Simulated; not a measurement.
# K3ScSi: one candidate of a structure search

The task: take a trial cell of K3ScSi to zero force and stress.

Method: DFT PBE, scalar-relativistic, plane waves, PAW.

### Step 1. The structure to begin with

Symmetry: Pm-3m, No. 221, cubic system. The conventional cell has a = 5.230 Å, b = 5.230 Å, c = 5.230 Å, α = 90.00°, β = 90.00°, γ = 90.00°. Around K (site symmetry 4/mmm) lie 2 Sc at 2.61 Å and 8 K at 3.70 Å and 4 Si at 3.70 Å. Sc (site symmetry m-3m) is surrounded by 6 K at 2.61 Å. Around Si (site symmetry m-3m) lie 12 K at 3.70 Å.

Coordinates:

```xyz
5
Lattice="5.2296 0.0000 0.0000 0.0000 5.2296 0.0000 0.0000 0.0000 5.2296" Properties=species:S:1:pos:R:3 pbc="T T T"
K     2.6148    0.0000    0.0000
K     0.0000    2.6148    0.0000
K     0.0000    0.0000    2.6148
Sc    0.0000    0.0000    0.0000
Si    2.6148    2.6148    2.6148
```

The cell is invented: random cell by space group and Wyckoff sites (Pm-3m, No. 221). Lengths come from tabulated atomic sizes and are only a guess.

### Step 2. A first look at the guess

The input, input.yaml:

```yaml
crystal:
  lattice:
    - [5.22963145, 0.0, 0.0]
    - [0.0, 5.22963145, 0.0]
    - [0.0, 0.0, 5.22963145]
  atoms:
    - { symbol: K, position: [0.5, 0.0, 0.0] }
    - { symbol: K, position: [0.0, 0.5, 0.0] }
    - { symbol: K, position: [0.0, 0.0, 0.5] }
    - { symbol: Sc, position: [0.0, 0.0, 0.0] }
    - { symbol: Si, position: [0.5, 0.5, 0.5] }
basis:
  ecutwfc: 420
kpoints:
  mp_grid: { grid: [4, 4, 4] }
hamiltonian:
  xc: pbe
scf:
  occupations: { method: gaussian, width: 0.1 }
  lower_state_search: "off"
output:
  forces: true
  stress: true
  eigenvalues: true
```

Run with:

```console
$ dft run input.yaml --threads 1 --pin off --max-ram 2048MiB --backend cpu --events-out ev --progress --plain --runs-dir out
```

Log, shortened:

```text
Warning: RAYON_NUM_THREADS=1 ignored (pool sized by the plan → 1); use --threads N
[...]
Pseudopotentials: kind: paw
Pseudopotential: K, paw, valence charge 9, recommended cutoff 420 eV (normal), K.paw
Pseudopotential: Sc, paw, valence charge 11, recommended cutoff 420 eV (normal), Sc.paw
Pseudopotential: Si, paw, valence charge 4, recommended cutoff 420 eV (normal), Si.paw
Functional definition: PBE
[...]
Crystal: 5 atoms, lattice volume = 143.025 Å³
Basis set: ecut = 420 eV, 2801 PW (Γ), exchange–correlation on 72×72×72 points (8 copies of the dense FFT grid, shifted against one another)
Bands: 26, of which v1, the nominal top of the filled ones, is band 21 counted from 1 (20 counted from 0)
Symmetry: 48 space group operations
[...]
SCF converged after 7 iterations
Free energy (F): -7376.119019 eV
[...]
E sigma→0 (E₀):  -7376.108395 eV
Entropy (-TS):   -0.021247 eV (-4.249 meV/atom)
Fermi energy:    6.401892 eV
[...]
--- Forces (eV/Å), atoms counted from 1 ---
  atom   1  K      0.00000000    -0.00000000     0.00000000
  atom   2  K      0.00000000     0.00000000     0.00000000
  atom   3  K      0.00000000     0.00000000    -0.00000000
  atom   4  Sc    -0.00000000     0.00000000     0.00000000
  atom   5  Si     0.00000000     0.00000000     0.00000000
[...]
--- Stress (GPa, compression-positive) ---
        5.724173       0.000000       0.000000
        0.000000       5.724173       0.000000
        0.000000       0.000000       5.724173
  P = ⅓ Tr σ = 5.7242 GPa (57.242 kbar)
--- Band table (eV; the first three rows and the last of 10) ---
[... band rows left out ...]
[...]
```

Run time: 2.5 s. Hardware: 1 thread of Arm Neoverse V1, shared host; peak memory 0.36 GiB.

Read-out: pressure 5.7 GPa, largest force 0.00 eV/Å, gap on this mesh none (metal). A guess like this is first relaxed loosely on the coarse mesh.

### Step 3. Rough relaxation on the coarse mesh

Changes to input.yaml since step 2:

```diff
@@ -24 +24,6 @@
   eigenvalues: true
+relax:
+  adjacent_minimum: "off"
+  f_tol: 0.04
+  max_steps: 70
+  cell: { stress_tol: 0.4 }
```

Run with:

```console
$ dft run input.yaml --threads 1 --pin off --max-ram 2048MiB --backend cpu --events-out ev --progress --plain --runs-dir out
```

Log:

```text
Warning: RAYON_NUM_THREADS=1 ignored (pool sized by the plan → 1); use --threads N
Engine: dft, aarch64-unknown-linux-gnu
[... 5 set-up lines as earlier in the session ...]
  parameter kappa = 0.804
  parameter beta = 0.06672455060314922
  exchange = pbe_x(kappa = kappa, mu = beta*pi^2/3)
  correlation = pbe_c(beta = beta)
Crystal: 5 atoms, lattice volume = 143.025 Å³
Basis set: ecut = 420 eV, 2801 PW (Γ), exchange–correlation on 72×72×72 points (8 copies of the dense FFT grid, shifted against one another)
Bands: 26, of which v1, the nominal top of the filled ones, is band 21 counted from 1 (20 counted from 0)
[... 1 set-up line as earlier in the session ...]
Space group: Pm-3m (ITA 221), of the structure as read, at distance tolerance 5.2e-5 Å
k-points: 10 of 64
Non-local potential: K, projectors of the file, l = 0: 3, l = 1: 2, l = 2: 2
Non-local potential: Sc, projectors of the file, l = 0: 3, l = 1: 2, l = 2: 3, l = 3: 1
Non-local potential: Si, projectors of the file, l = 0: 2, l = 1: 2, l = 2: 2
PAW form: soft (Blöchl's): semilocal exchange-correlation on the pseudo side does not see the compensation charge
PAW one-centre angular grid: K, 110 points (default); XC on 64 Gauss nodes
PAW one-centre angular grid: Sc, 590 points (default); XC on 64 Gauss nodes
PAW one-centre angular grid: Si, 110 points (default); XC on 64 Gauss nodes
Initial density: superposition of atomic densities (neutral atoms: chi_scale 0, normalization atom), corrected by the library's trained network
Initial wavefunctions: pseudopotential atomic-orbital guess
Functional: x = pbe(κ = 0.804, μ = 0.2195149727645171), c = pbe(β = 0.06672455060314922)
SCF iter   1: F=—  HF=-7376.092556 eV  |F-HF|=—  |Δ(HF+E_count)|=         —  Δρ=1.07e-2  dr2=6.04e-2  ethr=1.77e-3  ⟨swp⟩=5.9  Hψ=1264  notcnv=0
preconditioner: auto → Resta (q_TF=auto, 2.224 Å⁻¹)  ε∞=3.1  [insulator: Δε(μ)=0.156 eV  Ē_g=11.230 eV  σ=0.100 eV  W_gap=0.70  n_scr=26 (ndim 8)  ℏωp=16.4 eV  f_vac=0.000  D(μ)=4.36/eV (n_scr^D=26)  ε∞_Penn≈3.1]
SCF iter   2: F=—  HF=-7376.108282 eV  |F-HF|=—  |Δ(HF+E_count)|=   1.57e-2  Δρ=6.41e-3  dr2=2.75e-2  ethr=1.44e-4  ⟨swp⟩=1.6  Hψ=350  notcnv=0
SCF iter   3: F=—  HF=-7376.117462 eV  |F-HF|=—  |Δ(HF+E_count)|=   9.18e-3  Δρ=1.66e-3  dr2=2.10e-3  ethr=6.54e-5  ⟨swp⟩=2.0  Hψ=290  notcnv=0  defer=1
SCF iter   4: F=—  HF=-7376.118533 eV  |F-HF|=—  |Δ(HF+E_count)|=   1.07e-3  Δρ=3.04e-4  dr2=1.31e-4  ethr=4.99e-6  ⟨swp⟩=2.0  Hψ=430  notcnv=0  defer=1
SCF iter   5: F=—  HF=-7376.118544 eV  |F-HF|=—  |Δ(HF+E_count)|=   1.04e-5  Δρ=7.89e-5  dr2=2.01e-5  ethr=3.13e-7  ⟨swp⟩=2.0  Hψ=478  notcnv=0  defer=1
SCF iter   6: F=—  HF=-7376.119018 eV  |F-HF|=—  |Δ(HF+E_count)|=   4.75e-4  Δρ=1.38e-5  dr2=3.77e-7  ethr=4.77e-8  ⟨swp⟩=2.0  Hψ=474  notcnv=0  defer=1
SCF iter   7: F=-7376.119019 eV  HF=-7376.119019 eV  |F-HF|=3.34e-9  |Δ(HF+E_count)|=   1.92e-7  Δρ=2.35e-6  dr2=7.24e-9  ethr=2.38e-10  ⟨swp⟩=6.0  Hψ=1152  notcnv=0
SCF 1 converged in 7 iterations: F = -7376.119019 eV  dr2 = 7.24e-9
relax step   1: F+E_penalty+E_count = -7376.11901862 eV  Δ(F+E_penalty+E_count) = +0.000e0 eV  max|allowed force component| = 3.850e-29 eV/Å  Δτ_max = 0.0000 Å  P = +5.724 GPa  Ω = 143.025 Å³  (7 SCF iters, dr2 threshold 1.00e-7 eV, accepted)
Crystal: 5 atoms, lattice volume = 163.393 Å³
Basis set: ecut = 420 eV, 3191 PW (Γ), exchange–correlation on 72×72×72 points (8 copies of the dense FFT grid, shifted against one another)
Initial density: handed on by an earlier stage of this run
Initial wavefunctions: those handed on with the density
SCF iter   1: F=—  HF=-7376.937785 eV  |F-HF|=—  |Δ(HF+E_count)|=         —  Δρ=2.34e-2  dr2=2.90e0  ethr=3.10e-3  ⟨swp⟩=5.3  Hψ=1011  notcnv=0
preconditioner: auto → Kerker (q_TF=auto, 2.176 Å⁻¹)  [metal: Δε(μ)=0.020 eV  Ē_g=2.733 eV  σ=0.100 eV  W_gap=0.11  n_scr=26 (ndim 8)  ℏωp=9.2 eV  f_vac=0.000  D(μ)=9.04/eV (n_scr^D=80)]
SCF iter   2: F=—  HF=-7376.767070 eV  |F-HF|=—  |Δ(HF+E_count)|=   1.71e-1  Δρ=1.14e-2  dr2=6.76e-1  ethr=3.10e-3  ⟨swp⟩=2.0  Hψ=374  notcnv=0
SCF iter   3: F=—  HF=-7376.722105 eV  |F-HF|=—  |Δ(HF+E_count)|=   4.50e-2  Δρ=3.14e-3  dr2=4.39e-2  ethr=1.61e-3  ⟨swp⟩=2.1  Hψ=316  notcnv=0
SCF iter   4: F=—  HF=-7376.723476 eV  |F-HF|=—  |Δ(HF+E_count)|=   1.37e-3  Δρ=2.05e-3  dr2=2.23e-2  ethr=1.05e-4  ⟨swp⟩=2.0  Hψ=342  notcnv=0
SCF iter   5: F=—  HF=-7376.722429 eV  |F-HF|=—  |Δ(HF+E_count)|=   1.05e-3  Δρ=7.23e-4  dr2=2.43e-3  ethr=5.31e-5  ⟨swp⟩=1.0  Hψ=300  notcnv=0
SCF iter   6: F=—  HF=-7376.722312 eV  |F-HF|=—  |Δ(HF+E_count)|=   1.17e-4  Δρ=7.45e-5  dr2=1.25e-5  ethr=5.77e-6  ⟨swp⟩=1.6  Hψ=275  notcnv=0
SCF iter   7: F=—  HF=-7376.722471 eV  |F-HF|=—  |Δ(HF+E_count)|=   1.59e-4  Δρ=3.87e-5  dr2=8.40e-6  ethr=2.99e-8  ⟨swp⟩=2.0  Hψ=436  notcnv=0
SCF iter   8: F=-7376.722471 eV  HF=-7376.722471 eV  |F-HF|=1.02e-7  |Δ(HF+E_count)|=   2.18e-8  Δρ=5.39e-6  dr2=1.75e-7  ethr=1.19e-9  ⟨swp⟩=4.3  Hψ=971  notcnv=0
SCF 2 converged in 8 iterations: F = -7376.722471 eV  dr2 = 1.75e-7
relax step   2: F+E_penalty+E_count = -7376.72247094 eV  Δ(F+E_penalty+E_count) = -6.035e-1 eV  max|allowed force component| = 1.927e-29 eV/Å  Δτ_max = 0.0000 Å  P = +4.173 GPa  Ω = 163.393 Å³  energy of the carried Pulay correction = -1.075e-3 eV  (8 SCF iters, dr2 threshold 5.00e-7 eV, accepted)
Crystal: 5 atoms, lattice volume = 187.334 Å³
Basis set: ecut = 420 eV, 3743 PW (Γ), exchange–correlation on 72×72×72 points (8 copies of the dense FFT grid, shifted against one another)
SCF iter   1: F=—  HF=-7377.539393 eV  |F-HF|=—  |Δ(HF+E_count)|=         —  Δρ=2.64e-2  dr2=4.56e0  ethr=3.10e-3  ⟨swp⟩=5.3  Hψ=1023  notcnv=0
preconditioner: auto → Kerker (q_TF=auto, 2.126 Å⁻¹)  [metal: Δε(μ)=0.066 eV  Ē_g=2.594 eV  σ=0.100 eV  W_gap=0.34  n_scr=26 (ndim 8)  ℏωp=8.6 eV  f_vac=0.000  D(μ)=4.71/eV (n_scr^D=26)]
SCF iter   2: F=—  HF=-7377.305810 eV  |F-HF|=—  |Δ(HF+E_count)|=   2.34e-1  Δρ=1.12e-2  dr2=7.71e-1  ethr=3.10e-3  ⟨swp⟩=2.0  Hψ=386  notcnv=0
SCF iter   3: F=—  HF=-7377.265922 eV  |F-HF|=—  |Δ(HF+E_count)|=   3.99e-2  Δρ=2.71e-3  dr2=3.13e-2  ethr=1.84e-3  ⟨swp⟩=2.0  Hψ=316  notcnv=0
SCF iter   4: F=—  HF=-7377.269169 eV  |F-HF|=—  |Δ(HF+E_count)|=   3.25e-3  Δρ=1.84e-3  dr2=1.61e-2  ethr=7.46e-5  ⟨swp⟩=2.0  Hψ=333  notcnv=0
SCF iter   5: F=—  HF=-7377.268366 eV  |F-HF|=—  |Δ(HF+E_count)|=   8.03e-4  Δρ=7.58e-4  dr2=3.13e-3  ethr=3.83e-5  ⟨swp⟩=1.5  Hψ=273  notcnv=0
SCF iter   6: F=—  HF=-7377.268270 eV  |F-HF|=—  |Δ(HF+E_count)|=   9.56e-5  Δρ=1.01e-4  dr2=3.57e-5  ethr=7.46e-6  ⟨swp⟩=1.7  Hψ=278  notcnv=0
SCF iter   7: F=—  HF=-7377.268922 eV  |F-HF|=—  |Δ(HF+E_count)|=   6.52e-4  Δρ=7.66e-5  dr2=2.81e-5  ethr=8.49e-8  ⟨swp⟩=2.0  Hψ=295  notcnv=0
SCF iter   8: F=—  HF=-7377.268921 eV  |F-HF|=—  |Δ(HF+E_count)|=   1.83e-6  Δρ=1.01e-5  dr2=1.03e-6  ethr=6.69e-8  ⟨swp⟩=1.8  Hψ=279  notcnv=0
SCF iter   9: F=-7377.268921 eV  HF=-7377.268921 eV  |F-HF|=6.47e-8  |Δ(HF+E_count)|=   1.82e-8  Δρ=4.50e-6  dr2=7.73e-8  ethr=1.19e-9  ⟨swp⟩=4.9  Hψ=889  notcnv=0
SCF 3 converged in 9 iterations: F = -7377.268921 eV  dr2 = 7.73e-8
relax step   3: F+E_penalty+E_count = -7377.26892053 eV  Δ(F+E_penalty+E_count) = -5.464e-1 eV  max|allowed force component| = 9.092e-30 eV/Å  Δτ_max = 0.0000 Å  P = +3.085 GPa  Ω = 187.334 Å³  energy of the carried Pulay correction = -2.170e-3 eV  (9 SCF iters, dr2 threshold 5.00e-7 eV, accepted)
[... 12 lines left out ...]
relax step   4: F+E_penalty+E_count = -7377.66185662 eV  Δ(F+E_penalty+E_count) = -3.929e-1 eV  max|allowed force component| = 2.531e-30 eV/Å  Δτ_max = 0.0000 Å  P = +1.787 GPa  Ω = 213.507 Å³  energy of the carried Pulay correction = -3.202e-3 eV  (8 SCF iters, dr2 threshold 5.00e-7 eV, accepted)
[... 12 lines left out ...]
relax step   5: F+E_penalty+E_count = -7377.85740709 eV  Δ(F+E_penalty+E_count) = -1.956e-1 eV  max|allowed force component| = 5.414e-29 eV/Å  Δτ_max = 0.0000 Å  P = +0.422 GPa  Ω = 242.011 Å³  energy of the carried Pulay correction = -4.172e-3 eV  (8 SCF iters, dr2 threshold 5.00e-7 eV, accepted)
[... 11 lines left out ...]
relax step   6: F+E_penalty+E_count = -7377.86894727 eV  Δ(F+E_penalty+E_count) = -1.154e-2 eV  max|allowed force component| = 7.463e-30 eV/Å  Δτ_max = 0.0000 Å  P = -0.056 GPa  Ω = 252.421 Å³  energy of the carried Pulay correction = -4.493e-3 eV  (6 SCF iters, dr2 threshold 4.46e-7 eV, accepted)
[... 12 lines left out ...]
relax step   7: F+E_penalty+E_count = -7377.99704859 eV  Δ(F+E_penalty+E_count) = -1.281e-1 eV  max|allowed force component| = 4.105e-30 eV/Å  Δτ_max = 0.0000 Å  P = +0.697 GPa  Ω = 252.421 Å³  stress off target by 6.97e-1 GPa  SCF on the basis re-selected at this cell (its energy is not comparable with the rows above)  (7 SCF iters)
[... 12 lines left out ...]
relax step   8: F+E_penalty+E_count = -7378.04850435 eV  Δ(F+E_penalty+E_count) = -5.146e-2 eV  max|allowed force component| = 1.473e-28 eV/Å  Δτ_max = 0.0000 Å  P = +0.353 GPa  Ω = 268.539 Å³  energy of the carried Pulay correction = -5.695e-4 eV  (6 SCF iters, dr2 threshold 5.00e-7 eV, accepted)
[... 16 lines left out ...]
relax step   9: F+E_penalty+E_count = -7378.07096686 eV  Δ(F+E_penalty+E_count) = -2.246e-2 eV  max|allowed force component| = 3.353e-30 eV/Å  Δτ_max = 0.0000 Å  P = +0.060 GPa  Ω = 287.394 Å³  energy of the carried Pulay correction = -1.447e-3 eV  (10 SCF iters, accepted)
iter 1 solved again at ethr=1.41e-5 eV; its pass at ethr=3.10e-3 eV (dr2=5.92e-3 eV) is discarded
SCF iter   1: F=—  HF=-7378.072207 eV  |F-HF|=—  |Δ(HF+E_count)|=         —  Δρ=6.31e-5  dr2=5.84e-6  ethr=1.41e-5  ⟨swp⟩=2.3  Hψ=1647  notcnv=0
eigensolver tolerance schedule: the retry pair's looser diagonalisation over-reported the residual by 1013.36 of it (diagonalisation noise at an unbounded share of the residual, at the tolerance the schedule requests for it); recorded, not acted on — ethr = c·dr2/N_el stays at c = 1.0e-1
preconditioner: auto → Kerker (q_TF=auto, 1.980 Å⁻¹)  [metal: Δε(μ)=0.042 eV  Ē_g=2.073 eV  σ=0.100 eV  W_gap=0.23  n_scr=32 (ndim 8)  ℏωp=6.9 eV  f_vac=0.000  D(μ)=15.58/eV (n_scr^D=146)]
SCF iter   2: F=—  HF=-7378.072124 eV  |F-HF|=—  |Δ(HF+E_count)|=   8.26e-5  Δρ=3.15e-5  dr2=3.59e-7  ethr=1.39e-8  ⟨swp⟩=2.6  Hψ=452  notcnv=0
SCF iter   3: F=—  HF=-7378.072078 eV  |F-HF|=—  |Δ(HF+E_count)|=   4.59e-5  Δρ=9.56e-6  dr2=9.76e-8  ethr=8.55e-10  ⟨swp⟩=2.0  Hψ=492  notcnv=0
SCF iter   4: F=—  HF=-7378.072079 eV  |F-HF|=—  |Δ(HF+E_count)|=   5.76e-7  Δρ=1.29e-6  dr2=1.35e-8  ethr=2.32e-10  ⟨swp⟩=2.0  Hψ=314  notcnv=0
SCF iter   5: F=—  HF=-7378.072079 eV  |F-HF|=—  |Δ(HF+E_count)|=  8.44e-10  Δρ=7.39e-7  dr2=4.80e-9  ethr=3.21e-11  ⟨swp⟩=1.0  Hψ=260  notcnv=0
SCF iter   6: F=-7378.072079 eV  HF=-7378.072079 eV  |F-HF|=1.09e-11  |Δ(HF+E_count)|=  3.55e-11  Δρ=1.24e-7  dr2=7.27e-11  ethr=7.62e-12  ⟨swp⟩=3.4  Hψ=752  notcnv=0
SCF 10 converged in 6 iterations: F = -7378.072079 eV  dr2 = 7.27e-11
relax step  10: F+E_penalty+E_count = -7378.07207903 eV  Δ(F+E_penalty+E_count) = -1.112e-3 eV  max|allowed force component| = 4.074e-30 eV/Å  Δτ_max = 0.0000 Å  P = +0.058 GPa  Ω = 287.394 Å³  stress off target by 5.76e-2 GPa  SCF on the basis re-selected at this cell (its energy is not comparable with the rows above)  (6 SCF iters)
basis re-selected at this cell: Δ(F+E_penalty+E_count) = -1.112e-3 eV, ΔP = -0.003 GPa vs the last step (what re-selecting the basis moved, of the pressure what is left beyond the Pulay correction that the steps carried, after the strain that the cell walked since its last selection, with what the two solves' SCF thresholds leave and, on support functions, any second-order correction that the steps lacked; it is no measure of the basis error at this ecutwfc). This SCF's stress stands 5.76e-2 GPa from its target on what of the cell is left free (relax.cell.stress_tol is 4.00e-1 GPa) and its largest allowed force component is 4.07e-30 eV/Å (relax.f_tol is 4.00e-2 eV/Å): within both
SCF converged after 6 iterations
Free energy (F): -7378.072079 eV
Harris-Foulkes:  -7378.072079 eV  (|F-HF|=1.09e-11)
Internal energy: -7377.994136 eV  (E = F + TS)
E sigma→0 (E₀):  -7378.033108 eV
Entropy (-TS):   -0.077943 eV (-15.589 meV/atom)
Fermi energy:    1.849311 eV
--- Per-component energies (eV) ---
  E_band       = -680.380473
  E_kinetic    = 1051.225731
  E_local      = -3881.126185  (includes V_loc(G=0)·N_el)
  E_nonlocal   = 152.474923
  E_hartree    = 1430.330155
  E_xc         = -555.242666
  E_vxc        = -657.412037  (∫ρ·V_xc dr)
  E_paw        = -3814.046709  (= ΣΔE_a)
  E_vpaw       = -206.203285  (= ΣTr[D̂ρ^β])
  E_aug_tail   = 0.000008  (compensation charges beyond the density's cutoff)
  E_ewald      = -1761.609395
  E_smearing   = -0.077943  (= −TS)
  E_closure    = 0.000000  (closes the sum)
  Σ components = -7378.072079   (vs F -7378.072079, Δ=0.00e0)
--- Forces (eV/Å), atoms counted from 1 ---
  atom   1  K     -0.00000000     0.00000000     0.00000000
  atom   2  K     -0.00000000    -0.00000000     0.00000000
  atom   3  K      0.00000000     0.00000000     0.00000000
  atom   4  Sc    -0.00000000     0.00000000     0.00000000
  atom   5  Si    -0.00000000    -0.00000000     0.00000000
  max |Σ_I F_I| component: 5.92e-30 eV/Å
--- Stress (GPa, compression-positive) ---
        0.057572       0.000000       0.000000
        0.000000       0.057572       0.000000
        0.000000       0.000000       0.057572
  P = ⅓ Tr σ = 0.0576 GPa (0.576 kbar)
--- Band table (eV; the first three rows and the last of 10) ---
  k-point 0: bands = ["-48.9135", "-29.7874", "-29.7830", "-29.7830", "-27.5783", "-27.5783", "-27.5783", "-13.4100", "-13.4100", "-13.4100", "-13.2279", "-13.2279", "-13.2279", "-13.2238", "-13.2238", "-13.2238", "-4.3070", "-0.4652", "1.8670", "1.8670", "1.8776", "1.8776", "1.8776", "1.8891", "1.8891", "1.8891"]
  k-point 1: bands = ["-48.9135", "-29.7872", "-29.7841", "-29.7830", "-27.5783", "-27.5783", "-27.5769", "-13.4149", "-13.4091", "-13.4091", "-13.2303", "-13.2280", "-13.2280", "-13.2249", "-13.2249", "-13.2241", "-4.2917", "-0.3721", "1.6394", "1.7367", "1.7367", "1.8864", "1.8887", "2.0936", "2.1523", "2.1523"]
  k-point 2: bands = ["-48.9135", "-29.7862", "-29.7860", "-29.7830", "-27.5783", "-27.5783", "-27.5754", "-13.4198", "-13.4081", "-13.4081", "-13.2327", "-13.2282", "-13.2282", "-13.2258", "-13.2258", "-13.2243", "-4.2762", "-0.2876", "1.6950", "1.6950", "1.8801", "1.8999", "1.9055", "1.9228", "2.3250", "2.3652"]
  k-point 9: bands = ["-48.9135", "-29.7861", "-29.7861", "-29.7861", "-27.5754", "-27.5754", "-27.5754", "-13.4705", "-13.3939", "-13.3939", "-13.2504", "-13.2504", "-13.2504", "-13.2070", "-13.2070", "-13.2070", "-4.2475", "0.8612", "1.4340", "1.4340", "1.4340", "2.0079", "2.0079", "2.0079", "2.4191", "2.4191"]
--- Relaxed structure (8 steps of the walk, 8 accepted, 2 SCFs on fresh bases) ---
  F+E_penalty+E_count = -7378.07207903 eV   max|allowed force component| = 4.074e-30 eV/Å   (the final SCF, on the basis selected at the relaxed cell)
  cell:  # Å, volume = 287.3940 Å³
    - [6.599219137526047, 6.540137102814989e-34, -3.851859888774471e-34]
    - [3.446612129642991e-33, 6.599219137526047, 1.2839532962581572e-34]
    - [8.987673073807101e-34, 1.2839532962581572e-34, 6.599219137526047]
  atoms:
    - { symbol: K, position: [0.5, 9.03495432786108e-34, 2.5533566578747385e-34] }
    - { symbol: K, position: [-7.758275998936547e-34, 0.5, 2.553356657876427e-34] }
    - { symbol: K, position: [-1.561475802317458e-33, -7.85648202421222e-35, 0.5] }
    - { symbol: Sc, position: [2.8577953363132666e-33, -5.6959494675644964e-34, -3.3390048602965175e-34] }
    - { symbol: Si, position: [0.5, 0.5, 0.5] }
```

Run time: 34 s. Hardware: 1 thread of Arm Neoverse V1, shared host; peak memory 0.46 GiB.

The steps of the relaxation:

| step | E - E(step 1) (eV/cell) | largest force component (eV/Å) | pressure (GPa) | volume (Å³) |
| --- | --- | --- | --- | --- |
| 1 | 0.0000 | 0.0000 | 5.72 | 143.03 |
| 2 | -0.6035 | 0.0000 | 4.17 | 163.39 |
| 3 | -1.1499 | 0.0000 | 3.08 | 187.33 |
| 4 | -1.5428 | 0.0000 | 1.79 | 213.51 |
| 5 | -1.7384 | 0.0000 | 0.42 | 242.01 |
| 6 | -1.7499 | 0.0000 | -0.06 | 252.42 |
| 7 | -1.8780 | 0.0000 | 0.70 | 252.42 |
| 8 | -1.9295 | 0.0000 | 0.35 | 268.54 |
| 9 | -1.9519 | 0.0000 | 0.06 | 287.39 |
| 10 | -1.9531 | 0.0000 | 0.06 | 287.39 |

Step 1 is the start. Steps 7, 10 each repeat the geometry before them on a plane-wave basis chosen anew, so the energy can jump there without any move.

|  | before | after | change |
| --- | --- | --- | --- |
| a (Å) | 5.230 | 6.599 | +26.2 % |
| b (Å) | 5.230 | 6.599 | +26.2 % |
| c (Å) | 5.230 | 6.599 | +26.2 % |
| volume (Å³/atom) | 28.61 | 57.48 | +100.9 % |
| shortest distance (Å) | 2.615 | 3.300 | +26.2 % |
| space group (0.01 Å) | Pm-3m | Pm-3m | same |

The run keeps the 48 symmetry operations of the start, so it could not have lowered the symmetry.

(Part 1 of 3 ends here.)
